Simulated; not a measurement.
# ClFH5HfNOSi: molecular dynamics, part 2 of 2

The plan is to follow the molecule's vibrations and see whether its bonds hold. The start is relaxed first. Runs: 250 steps of 0.25 fs at constant energy, with velocities drawn for 300 K; 250 steps of 0.25 fs at constant energy, with velocities drawn for 1000 K.

RKS PBE/def2-SVP.

## (6) Frames and traces

One step in 10; energies are changes from step 0:

```csv
time (fs),T (K),potential energy change (meV/atom),total energy change (meV/atom)
0.0,300,0.0,0.00
2.5,253,5.0,0.01
5.0,226,7.8,0.01
7.5,209,9.7,0.01
10.0,180,12.7,0.01
12.5,164,14.4,0.01
15.0,194,11.2,0.00
17.5,182,12.5,0.01
20.0,199,10.7,0.01
22.5,224,8.0,0.01
25.0,200,10.6,0.01
27.5,159,14.9,0.01
30.0,168,13.9,0.01
32.5,151,15.8,0.01
35.0,130,18.0,0.01
37.5,135,17.5,0.01
40.0,117,19.4,0.01
42.5,113,19.8,0.01
45.0,157,15.1,0.01
47.5,174,13.3,0.01
50.0,154,15.5,0.01
52.5,172,13.5,0.01
55.0,153,15.5,0.01
57.5,112,19.8,0.01
60.0,93,21.9,0.01
62.5,91,22.1,0.01
```

time (fs), T (K) and a bar:
```
      0.0        300 ##############################
      2.8        247 ######################
      5.5        224 ###################
      8.2        202 ################
     10.8        169 ###########
     13.5        177 ############
     16.2        190 ##############
     19.0        188 ##############
     21.8        218 ##################
     24.5        210 #################
     27.2        160 ##########
     30.0        168 ###########
     32.5        151 #########
     35.2        129 #####
     38.0        136 ######
     40.8        107 ##
     43.5        131 ######
     46.2        171 ###########
     49.0        162 ##########
     51.8        164 ##########
     54.2        167 ###########
     57.0        118 ####
     59.8         94 
     62.5         91
```

## (7) Snapshots as a file

Positions (Å) and forces (eV/Å):

```xyz
11
time_fs=7.8 T=207 dE=0.1088
Hf   -0.334   -0.186    0.088   -0.011   -0.070   -1.226
F    -0.382    0.045    1.958   -0.081    0.089    0.993
O     1.434   -0.746   -0.527   -0.101   -0.337   -0.125
Si    2.926   -1.337   -1.041    0.557    0.528   -0.235
H     2.932   -2.432   -2.083   -0.416   -0.034    0.217
H     3.637   -0.187   -1.726   -0.042   -0.074    0.151
H     3.752   -1.782    0.138   -0.140   -0.030    0.007
N    -0.731    1.648   -0.710    0.256   -0.453   -0.051
H    -1.272    2.387   -0.280   -0.468    0.345    0.566
H    -0.415    2.063   -1.586    0.270   -0.153   -0.408
Cl   -1.978   -1.790   -0.636    0.176    0.190    0.111
11
time_fs=15.5 T=195 dE=0.1227
Hf   -0.339   -0.181    0.084    0.118   -0.189   -1.455
F    -0.332    0.060    1.948   -0.117    0.106    1.123
O     1.442   -0.762   -0.498   -0.298   -0.269   -0.170
Si    2.931   -1.354   -1.037    0.150    0.684    0.141
H     2.901   -2.436   -2.072   -0.337   -0.124    0.024
H     3.616   -0.172   -1.670    0.115   -0.048   -0.005
H     3.733   -1.822    0.142   -0.026   -0.068    0.033
N    -0.754    1.681   -0.677    0.363   -1.155    0.213
H    -1.218    2.386   -0.108   -0.153    0.459   -0.025
H    -0.457    2.038   -1.587   -0.096    0.266   -0.051
Cl   -1.973   -1.817   -0.648    0.281    0.338    0.171
11
time_fs=23.5 T=224 dE=0.0890
Hf   -0.345   -0.176    0.076    0.322   -0.440   -0.277
F    -0.283    0.079    1.970   -0.160   -0.043    0.147
O     1.440   -0.786   -0.476   -0.274    0.103   -0.160
Si    2.939   -1.359   -1.030   -0.430    0.228    0.309
H     2.689   -2.477   -2.023    0.145    0.229    0.047
H     3.669   -0.167   -1.623   -0.020   -0.336   -0.023
H     3.699   -1.902    0.160    0.012    0.048   -0.180
N    -0.770    1.688   -0.632    0.032    0.291   -0.093
H    -1.145    2.450   -0.035    0.133   -0.330   -0.221
H    -0.561    2.100   -1.558   -0.085   -0.179    0.265
Cl   -1.963   -1.839   -0.658    0.325    0.428    0.186
11
time_fs=31.2 T=162 dE=0.1606
Hf   -0.349   -0.172    0.067    0.369   -0.610    0.994
F    -0.241    0.096    1.996   -0.232   -0.188   -0.795
O     1.427   -0.807   -0.459    0.014    0.420   -0.134
Si    2.936   -1.361   -1.017   -0.861   -0.144    0.323
H     2.546   -2.435   -1.981    0.305   -0.081   -0.279
H     3.747   -0.259   -1.626   -0.018    0.062   -0.096
H     3.692   -1.968    0.124    0.102    0.018    0.074
N    -0.781    1.690   -0.591   -0.176    1.133   -0.213
H    -1.068    2.485    0.029    0.198   -0.709   -0.263
H    -0.683    2.124   -1.527   -0.003   -0.350    0.227
Cl   -1.948   -1.853   -0.665    0.304    0.449    0.162
11
time_fs=39.0 T=130 dE=0.1974
Hf   -0.352   -0.171    0.061    0.172   -0.452    1.495
F    -0.207    0.107    2.000   -0.287   -0.227   -1.082
O     1.416   -0.814   -0.448    0.326    0.386   -0.203
Si    2.917   -1.367   -0.998   -0.091   -0.440   -0.387
H     2.569   -2.401   -2.048    0.188    0.053    0.109
H     3.810   -0.334   -1.671   -0.357    0.048    0.246
H     3.720   -2.015    0.107   -0.191    0.142   -0.014
N    -0.792    1.706   -0.560    0.087   -0.372    0.059
H    -0.989    2.432    0.145    0.022    0.103   -0.400
H    -0.796    2.055   -1.522   -0.095    0.351    0.057
Cl   -1.928   -1.860   -0.669    0.225    0.409    0.120
11
time_fs=47.0 T=175 dE=0.1460
Hf   -0.355   -0.171    0.060    0.188   -0.303    1.071
F    -0.180    0.112    1.971   -0.265   -0.189   -0.569
O     1.415   -0.806   -0.444    0.009    0.177   -0.215
Si    2.892   -1.381   -0.985    0.140   -0.121   -0.406
H     2.687   -2.371   -2.090   -0.149   -0.213    0.019
H     3.732   -0.321   -1.620    0.025    0.350    0.092
H     3.673   -2.008    0.119   -0.003   -0.067    0.230
N    -0.800    1.711   -0.536    0.005   -0.283   -0.294
H    -0.911    2.466    0.135   -0.004    0.335    0.404
H    -0.949    2.116   -1.458   -0.023    0.050   -0.402
Cl   -1.904   -1.861   -0.672    0.076    0.264    0.070
11
time_fs=54.8 T=158 dE=0.1652
Hf   -0.357   -0.172    0.062    0.157   -0.032   -0.094
F    -0.162    0.110    1.927   -0.149   -0.049    0.565
O     1.413   -0.792   -0.448   -0.396   -0.079   -0.232
Si    2.873   -1.398   -0.981    0.684    0.488    0.009
H     2.741   -2.417   -2.091   -0.106    0.102    0.148
H     3.633   -0.172   -1.495   -0.001   -0.474    0.063
H     3.596   -2.010    0.206   -0.068    0.044   -0.260
N    -0.811    1.722   -0.525   -0.086   -0.259   -0.379
H    -0.810    2.492    0.139    0.094    0.327    0.512
H    -1.087    2.145   -1.413   -0.008   -0.125   -0.339
Cl   -1.880   -1.857   -0.673   -0.119    0.057    0.007
11
time_fs=62.5 T=91 dE=0.2430
Hf   -0.358   -0.173    0.064   -0.080    0.345   -0.985
F    -0.148    0.108    1.900   -0.019    0.081    1.458
O     1.400   -0.781   -0.461   -0.204   -0.214   -0.325
Si    2.864   -1.407   -0.976   -0.032    0.414    0.451
H     2.731   -2.442   -2.046   -0.069    0.010   -0.177
H     3.596   -0.177   -1.386    0.447   -0.029   -0.340
H     3.518   -2.019    0.217    0.211   -0.169    0.088
N    -0.827    1.740   -0.521    0.050   -0.599   -0.051
H    -0.672    2.481    0.179   -0.140    0.134   -0.408
H    -1.195    2.092   -1.417    0.158    0.181    0.358
Cl   -1.857   -1.852   -0.673   -0.323   -0.153   -0.069
```

On run 1: The temperature starts at 300 K and averages 137 K in the second half, where it ranges from 91 to 176 K; a mean near half the start is what vibrations about a minimum give, since they share energy equally between motion and strain. The total energy strays from its start by at most 0.02 meV/atom, under 0.1 % of the mean kinetic energy, so a step of 0.25 fs is short enough over this time. The bonding pattern survives the run.

## (8) Run 2

250 steps of 0.25 fs at constant energy, with velocities drawn for 1000 K, from the relaxed start.

Input file input.yaml:

```yaml
crystal:
  periodic: [false, false, false]
  atoms:
    - { symbol: Hf, position_ang: [-0.327793, -0.192035, 0.087432] }
    - { symbol: F, position_ang: [-0.434614, 0.03281, 1.996405] }
    - { symbol: O, position_ang: [1.422415, -0.742158, -0.559146] }
    - { symbol: Si, position_ang: [2.929397, -1.310063, -1.047643] }
    - { symbol: H, position_ang: [2.748142, -2.459825, -1.998476] }
    - { symbol: H, position_ang: [3.673292, -0.200862, -1.738931] }
    - { symbol: H, position_ang: [3.711972, -1.765487, 0.152382] }
    - { symbol: "N", position_ang: [-0.707181, 1.617002, -0.742976] }
    - { symbol: H, position_ang: [-1.355392, 2.319877, -0.367436] }
    - { symbol: H, position_ang: [-0.315183, 1.978025, -1.620303] }
    - { symbol: Cl, position_ang: [-1.979856, -1.760185, -0.621508] }
basis:
  gaussian: { orbitals: def2-SVP }
hamiltonian:
  xc: pbe
md:
  timestep: 0.25
  n_steps: 250
  ensemble: nve
  temperature: 1000.0
  initial_velocities: maxwell_boltzmann
  seed: 959685
```

Started as:

```
> dft run input.yaml --threads 4 --pin off --max-ram 5120MiB --backend cpu --events-out ev --progress --plain --runs-dir out
```

Log, cut to the lines that bear on the results:

```text
Warning: RAYON_NUM_THREADS=4 ignored (pool sized by the plan → 4); use --threads N
[...]
Functional definition: PBE
[...]
1458 factors; their error is unknown
[...]
mean field -28024.23712933 eV, -1029.8717189926 hartree, gradient 2.9e-5 eV, S^2 0.000000; 0 other end points of the search recorded, 0 dependent functions left out
[...]
reference -28024.23720827 eV, -1029.8717218938 hartree; 36, 36 occupied and 99, 99 virtual orbitals, 1458 factors
md step     0: t =     0.00 fs  T =  1000.0 K  F+E_penalty+E_count = -28024.23712933 eV  E_kin = 1.163340 eV  conserved = -28023.07378934 eV  (30 SCF iters)
[...]
md step    18: t =     4.50 fs  T =   698.3 K  F+E_penalty+E_count = -28023.88586383 eV  E_kin = 0.812338 eV  conserved = -28023.07352631 eV  (31 SCF iters)
[...]
md step    36: t =     9.00 fs  T =   452.2 K  F+E_penalty+E_count = -28023.59952655 eV  E_kin = 0.526095 eV  conserved = -28023.07343185 eV  (32 SCF iters)
[...]
md step    54: t =    13.50 fs  T =   623.3 K  F+E_penalty+E_count = -28023.79868114 eV  E_kin = 0.725142 eV  conserved = -28023.07353884 eV  (32 SCF iters)
[...]
md step    72: t =    18.00 fs  T =   796.2 K  F+E_penalty+E_count = -28023.99981133 eV  E_kin = 0.926292 eV  conserved = -28023.07351920 eV  (32 SCF iters)
md step    73: t =    18.25 fs  T =   798.4 K  F+E_penalty+E_count = -28024.00240508 eV  E_kin = 0.928838 eV  conserved = -28023.07356683 eV  (31 SCF iters)
md step    74: t =    18.50 fs  T =   797.9 K  F+E_penalty+E_count = -28024.00185909 eV  E_kin = 0.928252 eV  conserved = -28023.07360702 eV  (32 SCF iters)
```

## (9) The output, continued: dynamics from the start

Output, continued, cut to the lines that bear on the results:

```text
md step    75: t =    18.75 fs  T =   794.2 K  F+E_penalty+E_count = -28023.99756327 eV  E_kin = 0.923928 eV  conserved = -28023.07363517 eV  (33 SCF iters)
[...]
md step    99: t =    24.75 fs  T =   429.3 K  F+E_penalty+E_count = -28023.57272942 eV  E_kin = 0.499427 eV  conserved = -28023.07330267 eV  (32 SCF iters)
[...]
md step   123: t =    30.75 fs  T =   471.0 K  F+E_penalty+E_count = -28023.62118504 eV  E_kin = 0.547985 eV  conserved = -28023.07320005 eV  (32 SCF iters)
[...]
md step   147: t =    36.75 fs  T =   534.0 K  F+E_penalty+E_count = -28023.69463153 eV  E_kin = 0.621225 eV  conserved = -28023.07340615 eV  (33 SCF iters)
[...]
md step   171: t =    42.75 fs  T =   255.7 K  F+E_penalty+E_count = -28023.37094176 eV  E_kin = 0.297482 eV  conserved = -28023.07345962 eV  (33 SCF iters)
md step   172: t =    43.00 fs  T =   242.7 K  F+E_penalty+E_count = -28023.35579650 eV  E_kin = 0.282391 eV  conserved = -28023.07340526 eV  (32 SCF iters)
```

## (10) The log goes on: dynamics from the start

The log, continued, cut to the lines that bear on the results:

```text
md step   173: t =    43.25 fs  T =   229.2 K  F+E_penalty+E_count = -28023.34003371 eV  E_kin = 0.266694 eV  conserved = -28023.07333943 eV  (32 SCF iters)
[...]
md step   192: t =    48.00 fs  T =   342.8 K  F+E_penalty+E_count = -28023.47231834 eV  E_kin = 0.398835 eV  conserved = -28023.07348378 eV  (32 SCF iters)
[...]
md step   211: t =    52.75 fs  T =   583.0 K  F+E_penalty+E_count = -28023.75174597 eV  E_kin = 0.678211 eV  conserved = -28023.07353504 eV  (32 SCF iters)
[...]
md step   230: t =    57.50 fs  T =   494.0 K  F+E_penalty+E_count = -28023.64818528 eV  E_kin = 0.574666 eV  conserved = -28023.07351904 eV  (33 SCF iters)
[...]
md step   249: t =    62.25 fs  T =   338.3 K  F+E_penalty+E_count = -28023.46696152 eV  E_kin = 0.393578 eV  conserved = -28023.07338380 eV  (33 SCF iters)
[...]
Atom 1 at    -0.016752     0.218867     1.976728 Å, force    -0.628117    -0.238981    -0.591283 eV/Å
Atom 2 at     1.531846    -0.625625    -0.318278 Å, force    -4.364260     2.157235     1.442308 eV/Å
Atom 3 at     2.725506    -1.348963    -1.042642 Å, force     2.372943    -2.638133    -0.790939 eV/Å
Atom 4 at     2.277523    -2.716762    -1.466069 Å, force    -0.195609    -0.022615    -0.783832 eV/Å
Atom 5 at     3.318653    -0.526612    -2.149230 Å, force     0.197106    -0.041902     0.066680 eV/Å
Atom 6 at     3.566028    -1.891510     0.073542 Å, force     0.824875     0.514865    -0.014899 eV/Å
Atom 7 at    -0.652112     1.652986    -0.705225 Å, force    -0.644783    -1.072658    -1.334245 eV/Å
Atom 8 at    -0.258489     2.425334    -0.196582 Å, force     0.342853     0.983562     0.328326 eV/Å
Atom 9 at    -0.859098     1.920157    -1.703374 Å, force     0.181927    -0.171038     1.114480 eV/Å
Atom 10 at    -1.848068    -1.887122    -0.838759 Å, force     0.320538     0.468663     0.330506 eV/Å
Dipole moment:    -0.083528     0.555913    -0.273812 e Å
```

Wall time 6.3 min (4 threads of Intel Xeon at 2.60GHz (Ice Lake), shared host); peak memory 0.23 GiB.

## (11) The trajectory

One step in 18; energies are changes from step 0:

```csv
time (fs),T (K),potential energy change (meV/atom),total energy change (meV/atom)
0.0,1000,0.0,0.00
4.5,698,31.9,0.02
9.0,452,58.0,0.03
13.5,623,39.9,0.02
18.0,796,21.6,0.02
22.5,578,44.7,0.03
27.0,344,69.5,0.06
31.5,521,50.7,0.04
36.0,537,49.0,0.05
40.5,328,71.1,0.06
45.0,189,85.8,0.06
49.5,383,65.3,0.06
54.0,576,44.9,0.04
58.5,408,62.6,0.05
62.5,332,70.6,0.04
```

time (fs), T (K) and a bar:
```
      0.0       1000 ##############################
      2.8        812 #######################
      5.5        600 ###############
      8.2        448 #########
     10.8        436 ########
     13.5        623 ################
     16.2        756 #####################
     19.0        787 ######################
     21.8        601 ###############
     24.5        452 #########
     27.2        351 #####
     30.0        442 #########
     32.5        589 ##############
     35.2        551 #############
     38.0        508 ###########
     40.8        318 ####
     43.5        216 
     46.2        253 #
     49.0        365 ######
     51.8        554 #############
     54.2        574 ##############
     57.0        530 ############
     59.8        350 #####
     62.5        332 ####
```

## (12) Positions and forces

Extended XYZ, with forces in eV/Å:

```xyz
11
time_fs=7.8 T=450 dE=0.6408
Hf   -0.336   -0.197    0.083   -2.664    1.010    1.582
F    -0.341    0.068    2.007   -0.076   -0.116   -0.297
O     1.361   -0.665   -0.450    4.713   -1.572   -1.927
Si    2.918   -1.329   -1.052   -0.842    1.323    0.382
H     2.583   -2.333   -2.130    0.022   -0.268    0.582
H     3.872   -0.396   -1.792   -0.651    0.276    0.018
H     3.799   -1.526    0.165   -0.460   -0.672   -0.107
N    -0.683    1.627   -0.720    1.052   -0.028   -2.118
H    -1.209    2.413   -0.376   -0.553    0.655    0.448
H    -0.310    1.923   -1.682   -0.517   -0.501    1.487
Cl   -1.971   -1.782   -0.653   -0.023   -0.106   -0.048
11
time_fs=15.5 T=742 dE=0.3006
Hf   -0.350   -0.200    0.083   -0.312    0.742    1.211
F    -0.250    0.100    2.008   -0.308   -0.200   -0.637
O     1.442   -0.636   -0.402    1.394   -0.517   -1.044
Si    2.887   -1.323   -1.048   -0.679    0.598    0.569
H     2.435   -2.381   -2.000    0.132   -0.377    0.158
H     3.774   -0.424   -1.858   -0.218    0.357   -0.057
H     3.706   -1.634    0.170    0.000   -0.467   -0.109
N    -0.658    1.645   -0.713    0.850   -0.768   -1.743
H    -1.094    2.465   -0.324   -0.340    0.698    0.220
H    -0.297    1.847   -1.697   -0.577   -0.076    1.416
Cl   -1.962   -1.805   -0.686    0.057    0.011    0.016
11
time_fs=23.5 T=533 dE=0.5436
Hf   -0.367   -0.200    0.088    2.275    0.256    0.359
F    -0.166    0.126    1.990   -0.524   -0.218   -0.597
O     1.569   -0.620   -0.386   -4.363    1.650    1.274
Si    2.847   -1.310   -1.037    1.786   -2.259   -0.688
H     2.372   -2.587   -1.751    0.260    0.506   -0.300
H     3.535   -0.298   -1.934    0.177   -0.344    0.151
H     3.617   -1.965    0.112    0.351    0.533   -0.350
N    -0.632    1.649   -0.712   -0.110   -0.299   -0.053
H    -0.976    2.517   -0.286   -0.013   -0.041    0.102
H    -0.328    1.873   -1.668   -0.030   -0.005   -0.042
Cl   -1.952   -1.828   -0.720    0.191    0.221    0.146
11
time_fs=31.2 T=502 dE=0.5796
Hf   -0.376   -0.199    0.093    2.107    0.159   -0.181
F    -0.100    0.146    1.956   -0.586   -0.104    0.123
O     1.561   -0.559   -0.336   -2.232    0.139    0.522
Si    2.835   -1.334   -1.036    0.254   -0.874   -0.272
H     2.405   -2.604   -1.707   -0.316    0.105   -0.595
H     3.403   -0.308   -1.962    0.443   -0.152   -0.099
H     3.742   -2.055   -0.081    0.365    0.647    0.341
N    -0.612    1.643   -0.714   -0.922    0.249    2.275
H    -0.855    2.533   -0.213    0.196   -0.842   -0.280
H    -0.381    1.898   -1.637    0.464    0.430   -2.021
Cl   -1.940   -1.847   -0.750    0.229    0.243    0.187
11
time_fs=39.0 T=440 dE=0.6513
Hf   -0.378   -0.198    0.098    0.166    0.269   -0.400
F    -0.052    0.162    1.926   -0.566    0.076    0.983
O     1.478   -0.493   -0.269    2.330   -2.069   -1.435
Si    2.831   -1.376   -1.042   -0.833    1.151    0.117
H     2.314   -2.513   -1.921    0.005    0.165    0.522
H     3.481   -0.411   -2.013   -0.143   -0.005    0.148
H     3.996   -1.816   -0.133   -0.818    0.087   -0.019
N    -0.604    1.638   -0.715   -0.642    0.383    1.690
H    -0.721    2.488   -0.109    0.142   -0.680   -0.718
H    -0.440    1.897   -1.667    0.135    0.456   -1.054
Cl   -1.923   -1.863   -0.777    0.225    0.167    0.166
11
time_fs=47.0 T=301 dE=0.8135
Hf   -0.380   -0.196    0.102   -0.045    0.170   -0.333
F    -0.021    0.181    1.924   -0.594    0.083    0.947
O     1.467   -0.497   -0.250    2.447   -2.021   -1.645
Si    2.807   -1.393   -1.045   -1.230    2.595    0.366
H     2.194   -2.412   -1.923   -0.019   -0.755    0.232
H     3.515   -0.498   -2.034   -0.254    0.176   -0.092
H     3.941   -1.541   -0.093   -0.181   -0.739    0.416
N    -0.610    1.633   -0.711   -0.285    0.792   -0.527
H    -0.562    2.470   -0.104    0.008   -0.215   -0.228
H    -0.532    1.956   -1.701   -0.106   -0.285    0.669
Cl   -1.903   -1.875   -0.802    0.260    0.200    0.193
11
time_fs=54.8 T=574 dE=0.4960
Hf   -0.382   -0.193    0.104    1.590   -0.038   -0.164
F    -0.009    0.201    1.950   -0.652   -0.098    0.042
O     1.533   -0.568   -0.286   -1.941    0.374    0.072
Si    2.760   -1.366   -1.043    0.469   -0.620   -0.024
H     2.126   -2.604   -1.722    0.564    0.350    0.270
H     3.419   -0.496   -2.090   -0.022   -0.108    0.035
H     3.745   -1.644    0.097   -0.087   -0.241   -0.579
N    -0.628    1.640   -0.708   -0.422   -0.084   -2.092
H    -0.406    2.446   -0.144    0.210    0.770    0.514
H    -0.667    1.980   -1.726   -0.043   -0.694    1.633
Cl   -1.878   -1.884   -0.823    0.334    0.390    0.293
11
time_fs=62.5 T=332 dE=0.7770
Hf   -0.378   -0.190    0.107    1.593    0.061    0.233
F    -0.017    0.219    1.977   -0.628   -0.239   -0.591
O     1.532   -0.626   -0.318   -4.364    2.157    1.442
Si    2.725   -1.349   -1.043    2.373   -2.638   -0.791
H     2.277   -2.717   -1.466   -0.196   -0.023   -0.784
H     3.319   -0.527   -2.149    0.197   -0.042    0.067
H     3.566   -1.891    0.073    0.825    0.515   -0.015
N    -0.652    1.653   -0.705   -0.645   -1.073   -1.334
H    -0.259    2.425   -0.197    0.343    0.984    0.328
H    -0.859    1.920   -1.703    0.182   -0.171    1.115
Cl   -1.848   -1.887   -0.839    0.321    0.469    0.331
```

Reading of run 2. The temperature starts at 1000 K and averages 431 K in the second half, where it ranges from 184 to 609 K; a mean near half the start is what vibrations about a minimum give, since they share energy equally between motion and strain. The total energy strays from its start by at most 0.07 meV/atom, 0.1 % of the mean kinetic energy, which is good for a step of 0.25 fs. The bonding pattern survives the run.

## (13) What came out

What follows sums up all 2 parts.

```
                                 quantity                                    value
                  relaxation of the start                 14 moves, 1.031 eV lower
                            run 1: length                     250 steps of 0.25 fs
  run 1: temperature, first and last step                             300 and 91 K
          run 1: temperature, second half             mean 137 K, from 91 to 176 K
     run 1: potential energy, second half  +17 meV/atom from this run's first step
run 1: largest change of the total energy                            0.02 meV/atom
            run 1: bonds formed or broken                                        0
                            run 2: length                     250 steps of 0.25 fs
  run 2: temperature, first and last step                           1000 and 332 K
          run 2: temperature, second half            mean 431 K, from 184 to 609 K
     run 2: potential energy, second half  +60 meV/atom from this run's first step
run 2: largest change of the total energy                            0.07 meV/atom
            run 2: bonds formed or broken                                        0
```

**Reading.** Mean temperatures of the second halves: 137 K, 431 K. No bond formed or broke in any run. 62 fs on 11 atoms is far too short and small for converged averages. The nuclei move classically, without zero-point motion, which matters most for hydrogen.
